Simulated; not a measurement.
# SrCd2Ge2: element swaps in one structure

The structure type of SrCd2Ge2 is kept and its elements are changed: Cd → Zn. Wanted are volume, gap and formation energy of each.

Program: an electronic-structure code. Level of theory: DFT PBEsol, scalar-relativistic, plane waves, PAW. These are calculated values, not measurements.

1 further run of the same task is left out (set aside as unsound or not needed).

### Step 1. Starting point

Symmetry: I4/mmm, No. 139, tetragonal system. The conventional cell has a = 4.560 Å, b = 4.560 Å, c = 11.630 Å, α = 90.00°, β = 90.00°, γ = 90.00°. Sr (site symmetry 4/mmm) is surrounded by 8 Ge at 3.46 Å and 8 Cd at 3.69 Å. Cd (site symmetry -4m2) has 4 Ge at 2.81 Å and 4 Cd at 3.22 Å as nearest neighbours. Ge (site symmetry 4mm) is surrounded by 1 Ge at 2.54 Å and 4 Cd at 2.81 Å.

As a file:

```xyz
5
Lattice="-2.2800 2.2800 5.8150 2.2800 -2.2800 5.8150 2.2800 2.2800 -5.8150" Properties=species:S:1:pos:R:3 pbc="T T T"
Sr    0.0000    0.0000    0.0000
Cd    0.0000    2.2800    2.9075
Cd    2.2800    0.0000    2.9075
Ge    0.0000    0.0000    4.5473
Ge    0.0000    0.0000    7.0827
```

Source of the structure: the Crystallography Open Database.

(A quick probe on a coarse mesh, which set the mesh and smearing, is not shown.)

### Step 3. Relaxing cell and atoms

Contents of input.yaml:

```yaml
crystal:
  lattice:
    - [-2.28, 2.28, 5.815]
    - [2.28, -2.28, 5.815]
    - [2.28, 2.28, -5.815]
  atoms:
    - { symbol: Sr, position: [0.0, 0.0, 0.0] }
    - { symbol: Cd, position: [0.75, 0.25, 0.5] }
    - { symbol: Cd, position: [0.25, 0.75, 0.5] }
    - { symbol: Ge, position: [0.391, 0.391, 0.0] }
    - { symbol: Ge, position: [0.609, 0.609, 0.0] }
basis:
  ecutwfc: 420
kpoints:
  mp_grid: { grid: [12, 12, 12] }
hamiltonian:
  xc: pbesol
scf:
  occupations: { method: gaussian, width: 0.1 }
output:
  forces: true
  stress: true
  eigenvalues: true
relax:
  adjacent_minimum: "off"
  f_tol: 0.005
  max_steps: 80
  cell: { stress_tol: 0.05 }
```

Started as:

```
$ dft run input.yaml --threads 1 --pin off --max-ram 2560MiB --backend cpu --events-out ev --progress --plain --runs-dir out
```

The session goes on with these runs: quick check of gap, pressure and forces (SrZn2Ge2); rough relaxation on the coarse mesh (SrZn2Ge2); relaxing cell and atoms (SrZn2Ge2).

**Question.** What will these runs give? Wanted: relaxed cell; volume; formation energy; Cd → Zn.

**Answer**, as computed:

| quantity | value |
| --- | --- |
| relaxed cell (conventional) | a = 4.460 Å, b = 4.460 Å, c = 11.678 Å, α = 90.00°, β = 90.00°, γ = 90.00° |
| space group (0.01 Å) | I4/mmm (No. 139) |
| volume | 23.23 Å³/atom |
| formation energy (elements from runs with the same settings, not shown) | -0.35 eV/atom |
| Cd → Zn (SrZn2Ge2) | 19.80 Å³/atom, gap none (metal), ΔH_f -0.40 eV/atom |

What this shows: The cell shrank by 4.0 % in volume on relaxing. That is more than thermal expansion of the reported cell explains. Cd → Zn changes the volume per atom by -14.7 %. Both are metals at this level. SrZn2Ge2 has the lowest formation energy in this structure (-0.40 eV/atom). A negative value alone does not show stability: other structures and competing compounds were not computed.

Wall times with 5 atoms in the input: PBEsol single point (2 runs), 7.9 to 10 s each; PBEsol cell relaxation (3 runs), 49 s to 5.3 min each. They ran on one thread of Arm Neoverse V1. This isn't a like-for-like benchmark. The hosts were shared, so the times are rough. The program was a development build.
